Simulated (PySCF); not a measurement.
# IrCl₄−: ligand-field states, part 2 of 3

PySCF 2.14.0. Atoms count from 0. Earlier steps stand in the parts before.

## 5. Ligand-field states: state-averaged CASSCF (angle to the S4 axis at 60°) in water

Job settings and geometry (Å):

```
{"job": {"kind": "lf", "basis": {"metal": "x2c-TZVPall", "ligand": "x2c-SVPall"}, "nevpt": true, "solvent": "water", "reuse": true}, "charge": -1, "metal": "Ir", "open_shell": "d6"}
Ir     0.000000     0.000000     0.000000
Cl     1.390085     1.390085     1.135000
Cl    -1.390085    -1.390085     1.135000
Cl    -1.390085     1.390085    -1.135000
Cl     1.390085    -1.390085    -1.135000
```

Level: state-averaged CASSCF of the metal d shell, SC-NEVPT2 on the averaged canonical orbitals, state-interaction spin-orbit coupling.

Standard output:

```text
basis functions 153, electrons 146, active (6e, 5o)
start from the orbitals of the previous structure
stage 1: DIIS on the effective Fock matrix, level shift 0.30
cycle   1  E = -19667.3392920213  dE = -1.967e+04  max|g| = 6.957e+01
cycle   2  E = -19669.5330267273  dE = -2.194e+00  max|g| = 4.421e-01
cycle   3  E = -19669.7164045732  dE = -1.834e-01  max|g| = 1.467e-01
cycle   4  E = -19669.7486537969  dE = -3.225e-02  max|g| = 6.883e-02
cycle   5  E = -19669.7544346076  dE = -5.781e-03  max|g| = 3.436e-02
cycle   6  E = -19669.7567109156  dE = -2.276e-03  max|g| = 1.969e-02
cycle   7  E = -19669.7577281328  dE = -1.017e-03  max|g| = 1.211e-02
cycle   8  E = -19669.7579066671  dE = -1.785e-04  max|g| = 7.022e-03
cycle   9  E = -19669.7579762907  dE = -6.962e-05  max|g| = 4.122e-03
cycle  10  E = -19669.7579970729  dE = -2.078e-05  max|g| = 2.151e-03
cycle  11  E = -19669.7580035136  dE = -6.441e-06  max|g| = 1.335e-03
cycle  12  E = -19669.7580054896  dE = -1.976e-06  max|g| = 7.523e-04
cycle  13  E = -19669.7580061701  dE = -6.805e-07  max|g| = 4.146e-04
cycle  14  E = -19669.7580064015  dE = -2.314e-07  max|g| = 2.192e-04
cycle  15  E = -19669.7580065135  dE = -1.120e-07  max|g| = 1.409e-04
cycle  16  E = -19669.7580065575  dE = -4.396e-08  max|g| = 9.294e-05
cycle  17  E = -19669.7580065779  dE = -2.048e-08  max|g| = 9.213e-05
cycle  18  E = -19669.7580065875  dE = -9.593e-09  max|g| = 7.149e-05
cycle  19  E = -19669.7580065933  dE = -5.755e-09  max|g| = 5.640e-05
cycle  20  E = -19669.7580065962  dE = -2.918e-09  max|g| = 4.642e-05
cycle  21  E = -19669.7580065979  dE = -1.750e-09  max|g| = 3.925e-05
cycle  22  E = -19669.7580065992  dE = -1.241e-09  max|g| = 3.241e-05
cycle  23  E = -19669.7580065997  dE = -5.493e-10  max|g| = 3.016e-05
cycle  24  E = -19669.7580066002  dE = -4.584e-10  max|g| = 2.739e-05
cycle  25  E = -19669.7580066005  dE = -3.492e-10  max|g| = 2.505e-05
cycle  26  E = -19669.7580066008  dE = -3.056e-10  max|g| = 1.971e-05
cycle  27  E = -19669.7580066011  dE = -2.510e-10  max|g| = 2.069e-05
cycle  28  E = -19669.7580066013  dE = -2.183e-10  max|g| = 1.868e-05
cycle  29  E = -19669.7580066015  dE = -1.965e-10  max|g| = 1.682e-05
cycle  30  E = -19669.7580066017  dE = -1.564e-10  max|g| = 1.511e-05
cycle  31  E = -19669.7580066018  dE = -1.273e-10  max|g| = 1.364e-05
cycle  32  E = -19669.7580066019  dE = -7.276e-11  max|g| = 1.245e-05
cycle  33  E = -19669.7580066020  dE = -8.367e-11  max|g| = 1.127e-05
cycle  34  E = -19669.7580066020  dE = -5.821e-11  max|g| = 1.027e-05
cycle  35  E = -19669.7580066021  dE = -5.093e-11  max|g| = 9.337e-06
converged average energy = -19669.7580066021

 mult deg   label        CASSCF/cm-1   NEVPT2/cm-1
   3   1   3A2                 0.0           0.0
   5   1   5A1              -453.3        3731.8
   5   1   5B1               473.1        5151.3
   1   1   1B1              5773.1        5247.0
   3   2   3E               5402.3        6460.8
   1   1   1B2              7446.0        6585.3
   3   2   3E               7004.6        9110.0
   1   1   1A1              9726.0        9389.2
   1   2   1E              11759.4       11893.7
   5   2   5E               7719.7       13376.2
   3   2   3E              13149.5       14381.2
   3   1   3B2             12357.4       14669.0
   3   1   3A1             11894.7       14801.7
   3   1   3A2             12429.3       15103.1
   1   2   1E              13728.3       15506.0
   3   1   3B1             12731.3       16068.5
   3   1   3B1             13918.2       16440.8
   3   1   3A1             15192.8       16842.4
   1   1   1A1             17254.7       18376.0
   1   1   1B2             17154.0       19102.1
   5   1   5B2             13256.2       19309.1
   3   1   3B1             17444.6       19343.2
   3   1   3A1             18136.8       19715.8
   1   1   1B1             18881.6       21193.4
   3   1   3B1             20084.9       21309.6
   1   1   1A2             19616.1       21487.2
   3   2   3E              18676.0       21543.3
   1   2   1E              21096.1       21669.4
   1   1   1B1             21692.2       22782.1
   3   1   3A2             21054.6       22952.7
   1   1   1A1             21416.0       23136.5
   3   1   3B2             21974.1       23294.3
   3   2   3E              20497.1       24565.1
   3   2   3E              21231.5       25075.4
   1   1   1A1             24573.4       26223.0
   3   2   3E              24504.3       26482.1
   1   2   1E              25962.7       27796.0
   1   1   1A2             27960.9       28688.5
   1   2   1E              26218.3       28832.9
   3   2   3E              25866.2       28940.0
   1   1   1B1             27611.7       29083.7
   1   1   1A1             30694.6       29512.4
   1   1   1B2             30457.6       30252.5
   3   1   3A2             26515.6       30594.7
   3   1   3A1             27799.4       30625.9
   3   1   3B2             26621.8       31199.2
   3   2   3E              29785.2       31963.8
   1   2   1E              31193.7       32460.6
   3   1   3B2             29316.4       33028.7
   3   1   3A2             29960.1       34088.7
   1   1   1A1             32130.6       35074.3
   1   1   1B2             31739.5       35643.6
   1   1   1B1             34141.2       35739.7
   1   2   1E              36018.4       37026.8
   1   2   1E              36291.2       37270.1
   3   2   3E              36881.5       37303.2
   3   1   3A2             37699.1       38258.9
   3   1   3B1             40019.3       39271.7
   1   1   1B2             37523.1       39398.7
   1   1   1A2             36934.5       39824.0

spin-orbit levels / cm-1
      0.00  x1  3A2 0.62 5A1 0.22 3E 0.09
    586.58  x2  3A2 0.64 5A1 0.19 3E 0.07
   3885.42  x1  3E 0.37 5A1 0.26 5B1 0.15
   3923.29  x1  5A1 0.25 1B2 0.23 3E 0.22
   4416.44  x1  5B1 0.46 3E 0.34 5A1 0.05
   4889.99  x2  3E 0.35 5B1 0.34 5A1 0.14
   5148.26  x1  5B1 0.58 3E 0.31
   5294.80  x1  1B1 0.43 3E 0.14 5A1 0.10
   6293.45  x1  5A1 0.31 3E 0.24 1B2 0.20
   8280.19  x1  5B1 0.45 5A1 0.44
   8475.76  x1  5A1 0.36 1A1 0.21 3A2 0.16
   8774.47  x2  5A1 0.50 5B1 0.22 3A2 0.17
   9680.65  x1  5A1 0.25 3E 0.23 1A1 0.19
   9791.83  x1  3E 0.43 5A1 0.33 5E 0.10
  10839.36  x2  1E 0.35 5E 0.12 3B1 0.09
  11555.32  x2  3E 0.37 3E 0.23 5B1 0.10
  11726.55  x1  3E 0.41 5B1 0.26 5E 0.08
  11955.46  x2  3E 0.23 5E 0.22 3E 0.20
  11993.47  x1  3E 0.49 3E 0.24 5B1 0.13
  12245.76  x1  3E 0.41 5B1 0.28 3E 0.11
  12824.23  x1  3E 0.57 1B1 0.16 5E 0.08
  13456.89  x1  3E 0.24 3E 0.24 5E 0.24
  14360.75  x2  5E 0.49 3B2 0.12 3A2 0.09
  14370.38  x1  1B2 0.38 5E 0.17 3E 0.14
  14689.71  x1  3E 0.27 3A2 0.18 3E 0.11
  15882.79  x1  5E 0.31 3B2 0.25 1B1 0.12
  16184.92  x1  3E 0.47 5E 0.14 3E 0.08
  16352.71  x2  5E 0.25 3E 0.24 3A1 0.18
  16601.08  x1  3E 0.42 3A1 0.26 5E 0.11
  16626.88  x1  5E 0.45 3A2 0.18 1A1 0.17
```

Wall time 24 s (1 thread of Arm Neoverse V2, shared host); peak memory 0.47 GiB.

Warnings kept with the result: strongly covalent, metal-shell active space is small for this complex.

From this job:

```
             quantity      value
spin-orbit constant ζ  3147 cm⁻¹
```

Powder susceptibility:

```
T (K)  χT (cm³ K/mol)  μ(eff)
    2           0.010    0.28
   20           0.100    0.90
  100           0.501    2.00
  300           1.308    3.23
```

## 6. Ligand-field states: state-averaged CASSCF (angle to the S4 axis at 65°) in water

Job settings and geometry (Å):

```
{"job": {"kind": "lf", "basis": {"metal": "x2c-TZVPall", "ligand": "x2c-SVPall"}, "nevpt": true, "solvent": "water", "reuse": true}, "charge": -1, "metal": "Ir", "open_shell": "d6"}
Ir     0.000000     0.000000     0.000000
Cl     1.454744     1.454744     0.959343
Cl    -1.454744    -1.454744     0.959343
Cl    -1.454744     1.454744    -0.959343
Cl     1.454744    -1.454744    -0.959343
```

Method: state-averaged CASSCF of the metal d shell, SC-NEVPT2 on the averaged canonical orbitals, state-interaction spin-orbit coupling.

Standard output:

```text
basis functions 153, electrons 146, active (6e, 5o)
start from the orbitals of the previous structure
stage 1: DIIS on the effective Fock matrix, level shift 0.30
cycle   1  E = -19669.0095470542  dE = -1.967e+04  max|g| = 3.953e+01
cycle   2  E = -19669.6850189556  dE = -6.755e-01  max|g| = 2.872e-01
cycle   3  E = -19669.7389666904  dE = -5.395e-02  max|g| = 8.104e-02
cycle   4  E = -19669.7477927187  dE = -8.826e-03  max|g| = 2.925e-02
cycle   5  E = -19669.7493905967  dE = -1.598e-03  max|g| = 1.517e-02
cycle   6  E = -19669.7498706211  dE = -4.800e-04  max|g| = 8.656e-03
cycle   7  E = -19669.7500106906  dE = -1.401e-04  max|g| = 4.818e-03
cycle   8  E = -19669.7500472525  dE = -3.656e-05  max|g| = 2.934e-03
cycle   9  E = -19669.7500660304  dE = -1.878e-05  max|g| = 1.713e-03
cycle  10  E = -19669.7500704262  dE = -4.396e-06  max|g| = 9.685e-04
cycle  11  E = -19669.7500720258  dE = -1.600e-06  max|g| = 5.794e-04
cycle  12  E = -19669.7500723803  dE = -3.546e-07  max|g| = 3.260e-04
cycle  13  E = -19669.7500725437  dE = -1.634e-07  max|g| = 1.790e-04
cycle  14  E = -19669.7500726243  dE = -8.061e-08  max|g| = 1.311e-04
cycle  15  E = -19669.7500726675  dE = -4.316e-08  max|g| = 7.772e-05
cycle  16  E = -19669.7500726813  dE = -1.382e-08  max|g| = 6.161e-05
cycle  17  E = -19669.7500726884  dE = -7.050e-09  max|g| = 4.647e-05
cycle  18  E = -19669.7500726932  dE = -4.849e-09  max|g| = 4.577e-05
cycle  19  E = -19669.7500726959  dE = -2.685e-09  max|g| = 4.469e-05
cycle  20  E = -19669.7500726976  dE = -1.659e-09  max|g| = 3.765e-05
cycle  21  E = -19669.7500726986  dE = -1.066e-09  max|g| = 3.301e-05
cycle  22  E = -19669.7500726993  dE = -6.439e-10  max|g| = 3.000e-05
cycle  23  E = -19669.7500726998  dE = -5.311e-10  max|g| = 2.710e-05
cycle  24  E = -19669.7500727004  dE = -6.221e-10  max|g| = 2.277e-05
cycle  25  E = -19669.7500727008  dE = -3.492e-10  max|g| = 1.998e-05
cycle  26  E = -19669.7500727011  dE = -2.765e-10  max|g| = 1.447e-05
cycle  27  E = -19669.7500727012  dE = -1.637e-10  max|g| = 1.634e-05
cycle  28  E = -19669.7500727013  dE = -1.164e-10  max|g| = 1.501e-05
cycle  29  E = -19669.7500727014  dE = -1.055e-10  max|g| = 1.393e-05
cycle  30  E = -19669.7500727015  dE = -8.004e-11  max|g| = 1.299e-05
cycle  31  E = -19669.7500727016  dE = -9.095e-11  max|g| = 1.178e-05
cycle  32  E = -19669.7500727017  dE = -7.276e-11  max|g| = 1.076e-05
cycle  33  E = -19669.7500727018  dE = -7.640e-11  max|g| = 9.793e-06
converged average energy = -19669.7500727018

 mult deg   label        CASSCF/cm-1   NEVPT2/cm-1
   3   1   3A2                 0.0           0.0
   1   1   1B1              6039.2        5535.9
   1   1   1B2              7937.5        7086.1
   5   1   5A1              3062.2        7702.0
   3   2   3E               5573.1        8111.0
   1   1   1A1             11036.3       10654.8
   5   1   5B1              5013.0       10862.7
   3   2   3E               9933.4       11548.6
   3   2   3E              13702.2       14594.5
   1   2   1E              12876.4       15007.3
   3   1   3B1             12046.7       15644.3
   1   2   1E              15415.8       16300.2
   5   2   5E              10044.0       16639.1
   3   1   3A1             15293.8       18634.4
   3   1   3B2             16349.3       19195.8
   3   1   3A2             17274.8       20941.6
   3   1   3A1             18731.4       21030.4
   3   1   3B1             17331.6       21104.2
   1   2   1E              23025.4       22190.5
   1   1   1B1             20270.3       23101.2
   1   1   1B2             20942.0       23404.1
   1   1   1A1             20177.7       23605.7
   3   1   3B1             21953.5       24521.9
   3   1   3B1             22609.3       24779.3
   1   1   1B1             23142.7       25252.4
   3   1   3A1             22880.7       25358.9
   1   1   1A1             23567.9       25782.6
   1   1   1A2             24038.2       26751.5
   3   2   3E              22507.3       27390.0
   3   1   3A2             25264.8       28087.1
   3   2   3E              24206.0       28407.5
   5   1   5B2             21318.0       28602.2
   3   1   3B2             25668.4       28806.4
   3   2   3E              23723.3       28864.7
   1   1   1A1             28893.1       30620.9
   1   1   1B1             30538.9       31761.1
   3   2   3E              29148.6       32748.4
   1   2   1E              28587.8       33187.9
   3   2   3E              30407.5       33477.0
   1   1   1A2             31134.5       33615.7
   1   2   1E              31521.1       34588.4
   1   1   1B2             33944.8       35476.2
   1   1   1A1             35760.3       35632.3
   1   2   1E              34235.2       36709.0
   3   1   3B2             33036.7       38087.7
   3   1   3A2             33795.2       39096.7
   3   1   3A2             34303.6       39340.4
   3   1   3A1             36309.4       40421.4
   3   2   3E              36542.4       40453.4
   3   1   3B2             36686.5       41603.1
   1   1   1A1             39335.9       41617.3
   3   2   3E              41204.1       42336.3
   1   2   1E              40836.8       42761.1
   1   1   1A1             43704.1       42985.0
   1   1   1B1             40849.8       43877.0
   1   1   1A2             40447.6       43989.4
   1   1   1B2             39566.5       44307.9
   1   1   1B2             42534.2       44743.0
   3   1   3A2             43523.6       44946.4
   3   1   3B2             43890.8       45424.9

spin-orbit levels / cm-1
      0.00  x1  3A2 0.70 3E 0.12 5A1 0.11
    597.90  x2  3A2 0.72 3E 0.10 5A1 0.09
   4413.43  x1  3E 0.43 1B2 0.38 3B1 0.05
   4542.46  x1  1B1 0.53 3E 0.22 3E 0.13
   8386.69  x1  3E 0.23 3E 0.22 5B1 0.21
   8505.72  x1  5A1 0.53 3E 0.15 5B1 0.09
   9146.49  x1  5A1 0.62 3E 0.22 3E 0.06
   9357.99  x2  5A1 0.35 5B1 0.21 3E 0.20
  10324.05  x1  5B1 0.55 3E 0.17 3E 0.14
  10528.04  x1  5A1 0.31 5E 0.14 1A1 0.12
  10946.95  x2  3E 0.52 3A2 0.19 5E 0.11
  11483.05  x1  3E 0.49 5B1 0.17 1B1 0.16
  11819.94  x1  3E 0.71 3E 0.16 5E 0.06
  12455.47  x1  5A1 0.40 5B1 0.21 3E 0.20
  12508.04  x2  5A1 0.39 5B1 0.27 3E 0.09
  12675.20  x1  1B2 0.34 3E 0.18 3E 0.18
  13320.72  x1  5B1 0.34 5A1 0.28 3E 0.16
  13648.38  x1  1A1 0.19 3E 0.16 5B1 0.15
  14406.10  x2  3B1 0.21 5E 0.18 3E 0.14
  15264.79  x1  3E 0.36 3B1 0.25 1B2 0.11
  15471.43  x2  3E 0.40 1E 0.12 3E 0.12
  16125.78  x1  3E 0.36 3E 0.36 5E 0.14
  16333.22  x1  3E 0.50 5E 0.15 5B1 0.09
  16879.22  x1  3E 0.70 1B2 0.08 3E 0.05
  17330.65  x2  3E 0.35 5B1 0.24 1E 0.12
  17502.18  x1  1A1 0.38 3E 0.32 3E 0.11
  17665.30  x1  3E 0.52 5B1 0.19 1B1 0.09
  18181.78  x2  1E 0.32 5E 0.27 3E 0.11
  18316.75  x2  5E 0.41 1E 0.15 3A1 0.08
  18540.03  x1  3E 0.36 5B1 0.25 3E 0.14
```

It took 24 s on 1 thread of Arm Neoverse V2, shared host; peak memory 0.45 GiB.

Warnings kept with the result: strongly covalent, metal-shell active space is small for this complex.

From this job:

```
             quantity      value
spin-orbit constant ζ  3165 cm⁻¹
```

Powder susceptibility:

```
T (K)  χT (cm³ K/mol)  μ(eff)
    2           0.009    0.28
   20           0.094    0.87
  100           0.471    1.94
  300           1.240    3.15
```

## 7. Ligand-field states: state-averaged CASSCF (angle to the S4 axis at 72°) in water

Job settings and geometry (Å):

```
{"job": {"kind": "lf", "basis": {"metal": "x2c-TZVPall", "ligand": "x2c-SVPall"}, "nevpt": true, "solvent": "water", "reuse": true}, "charge": -1, "metal": "Ir", "open_shell": "d6"}
Ir     0.000000     0.000000     0.000000
Cl     1.526572     1.526572     0.701469
Cl    -1.526572    -1.526572     0.701469
Cl    -1.526572     1.526572    -0.701469
Cl     1.526572    -1.526572    -0.701469
```

With the program's defaults for keys left out, this is: state-averaged CASSCF of the metal d shell, SC-NEVPT2 on the averaged canonical orbitals, state-interaction spin-orbit coupling.

Standard output:

```text
basis functions 153, electrons 146, active (6e, 5o)
start from the orbitals of the previous structure
stage 1: DIIS on the effective Fock matrix, level shift 0.30
cycle   1  E = -19668.2601575664  dE = -1.967e+04  max|g| = 6.485e+01
cycle   2  E = -19669.6096383643  dE = -1.349e+00  max|g| = 4.062e-01
cycle   3  E = -19669.7110189269  dE = -1.014e-01  max|g| = 1.164e-01
cycle   4  E = -19669.7276113981  dE = -1.659e-02  max|g| = 4.599e-02
cycle   5  E = -19669.7307631918  dE = -3.152e-03  max|g| = 2.295e-02
cycle   6  E = -19669.7316814903  dE = -9.183e-04  max|g| = 1.324e-02
cycle   7  E = -19669.7319629883  dE = -2.815e-04  max|g| = 8.444e-03
cycle   8  E = -19669.7320419475  dE = -7.896e-05  max|g| = 5.079e-03
cycle   9  E = -19669.7320809287  dE = -3.898e-05  max|g| = 2.977e-03
cycle  10  E = -19669.7320898612  dE = -8.933e-06  max|g| = 1.582e-03
...
cycle  32  E = -19669.7320953121  dE = -2.441e-09  max|g| = 6.677e-05
cycle  33  E = -19669.7320953132  dE = -1.051e-09  max|g| = 6.381e-05
cycle  34  E = -19669.7320953176  dE = -4.420e-09  max|g| = 5.193e-05
cycle  35  E = -19669.7320953213  dE = -3.773e-09  max|g| = 3.931e-05
cycle  36  E = -19669.7320953232  dE = -1.808e-09  max|g| = 3.176e-05
cycle  37  E = -19669.7320953237  dE = -5.602e-10  max|g| = 2.901e-05
cycle  38  E = -19669.7320953240  dE = -2.510e-10  max|g| = 2.767e-05
cycle  39  E = -19669.7320953241  dE = -1.237e-10  max|g| = 2.710e-05
cycle  40  E = -19669.7320953242  dE = -1.273e-10  max|g| = 2.626e-05
stage 2: quasi-Newton rotations from the point of smallest gradient
cycle  42  E = -19669.7320953263  dE = -2.037e-09  max|g| = 6.761e-06
converged average energy = -19669.7320953263

 mult deg   label        CASSCF/cm-1   NEVPT2/cm-1
   3   1   3A2                 0.0           0.0
   1   1   1B1              6349.7        6015.3
   3   2   3E               3538.1        6786.2
   1   1   1B2              8495.1        7635.0
   3   2   3E               9630.2       10226.7
   1   1   1A1             11590.9       12068.7
   3   1   3B1              7967.9       12272.6
   5   1   5A1              8199.8       13380.1
   1   2   1E              11858.5       15075.1
   1   2   1E              15741.8       15525.9
   5   1   5B1             11667.7       19312.6
   1   1   1B1             16283.5       19456.0
   5   2   5E              13604.2       21708.0
   1   1   1A1             18502.0       22705.3
   3   2   3E              20125.6       22925.5
   3   1   3A1             20229.7       24055.0
   3   1   3B2             22165.8       25664.2
   3   1   3A1             23736.1       26875.1
   3   1   3B1             23385.5       27834.0
   1   1   1A1             27187.7       29026.5
   1   2   1E              28343.4       29284.6
   3   1   3A2             24340.3       29421.4
   1   1   1B2             26563.2       29676.1
   1   1   1B1             28441.1       31536.6
   3   2   3E              25473.6       31829.4
   3   1   3B1             27866.3       32121.3
   3   1   3B1             28812.9       32874.9
   3   2   3E              28261.6       33607.0
   3   1   3A1             29881.6       34012.3
   3   2   3E              27661.4       34219.8
   1   1   1A2             30476.1       34408.2
   3   1   3B2             29208.9       35287.7
   3   1   3A2             30120.9       35675.1
   1   1   1A1             34272.5       36080.2
   3   2   3E              33726.9       38167.2
   1   2   1E              32458.5       38462.7
   1   2   1E              35308.8       39292.1
   1   1   1B1             36847.2       39625.9
   1   1   1A1             40500.2       40020.2
   1   1   1A2             35341.3       40976.7
   1   1   1B2             36933.8       41275.2
   5   1   5B2             33228.1       42400.6
   1   2   1E              40462.5       43730.4
   3   1   3B2             40128.0       44165.6
   3   1   3A2             39565.3       45071.3
   3   2   3E              42472.9       47332.1
   3   2   3E              44082.1       48560.6
   1   1   1A2             45387.2       49124.4
   1   1   1B2             47693.5       50112.2
   3   1   3A2             44902.7       50834.0
   1   1   1A1             50686.2       53383.4
   1   2   1E              49676.1       53946.7
   3   1   3A1             49044.8       55027.4
   3   1   3B2             48760.5       55746.1
   1   1   1B1             51622.7       55912.4
   3   2   3E              50576.9       56199.7
   1   2   1E              53870.5       56815.9
   3   1   3B2             52589.2       57198.6
   1   1   1B2             51877.1       57263.3
   3   1   3A2             54101.4       57767.0

spin-orbit levels / cm-1
      0.00  x1  3A2 0.71 3E 0.17 5A1 0.05
    638.10  x2  3A2 0.73 3E 0.15 5A1 0.04
   3858.41  x1  3E 0.56 1B2 0.30 3B1 0.09
   3941.50  x1  1B1 0.48 3E 0.24 3E 0.23
   9664.60  x1  3E 0.43 3E 0.21 1A1 0.13
   9856.00  x2  3E 0.55 3B1 0.20 3A2 0.18
  10334.60  x1  3E 0.84 3E 0.12
  10598.39  x1  3E 0.69 1B1 0.11 3E 0.10
  11750.61  x1  3E 0.69 5A1 0.13 3B1 0.11
  11782.15  x1  3E 0.54 3E 0.23 3A2 0.15
  12591.48  x2  3E 0.79 5A1 0.08 3B1 0.04
  13208.84  x1  1B2 0.59 3B1 0.21 3E 0.13
  13646.23  x1  3E 0.82 3E 0.09 5B1 0.04
  14310.12  x1  5A1 0.42 1B1 0.20 3E 0.15
  14555.41  x2  3B1 0.38 1E 0.26 3E 0.16
  15967.51  x1  5A1 0.63 1A1 0.19 5E 0.09
  16145.43  x1  5A1 0.70 3B1 0.10 3E 0.06
  16304.33  x2  5A1 0.58 5E 0.12 3E 0.09
  16911.24  x1  3E 0.31 5A1 0.24 1B1 0.15
  17029.36  x1  1A1 0.57 3E 0.13 5A1 0.10
  18403.65  x2  1E 0.60 1E 0.17 5B1 0.05
  19651.16  x1  5B1 0.59 3E 0.22 5E 0.04
  19737.49  x2  5B1 0.34 5E 0.19 1E 0.09
  19916.17  x1  3B1 0.41 3E 0.25 3E 0.18
  20039.37  x1  5B1 0.59 3E 0.17 5A1 0.09
  20272.15  x1  5B1 0.47 5A1 0.20 5E 0.13
  21858.50  x2  1E 0.35 3B1 0.25 1E 0.14
  23059.77  x2  5E 0.48 5B1 0.18 3B2 0.07
  23960.42  x1  1B1 0.68 3E 0.09 5B1 0.06
  24438.79  x1  3E 0.51 5E 0.22 3B1 0.07
```

Wall time 27 s (1 thread of Arm Neoverse V2, shared host); peak memory 0.46 GiB.

Warnings kept with the result: strongly covalent, metal-shell active space is small for this complex.

Key values:

```
             quantity      value
spin-orbit constant ζ  3222 cm⁻¹
```

Powder susceptibility:

```
T (K)  χT (cm³ K/mol)  μ(eff)
    2           0.009    0.27
   20           0.092    0.86
  100           0.458    1.91
  300           1.230    3.14
```

(Part 2 of 3 ends here.)
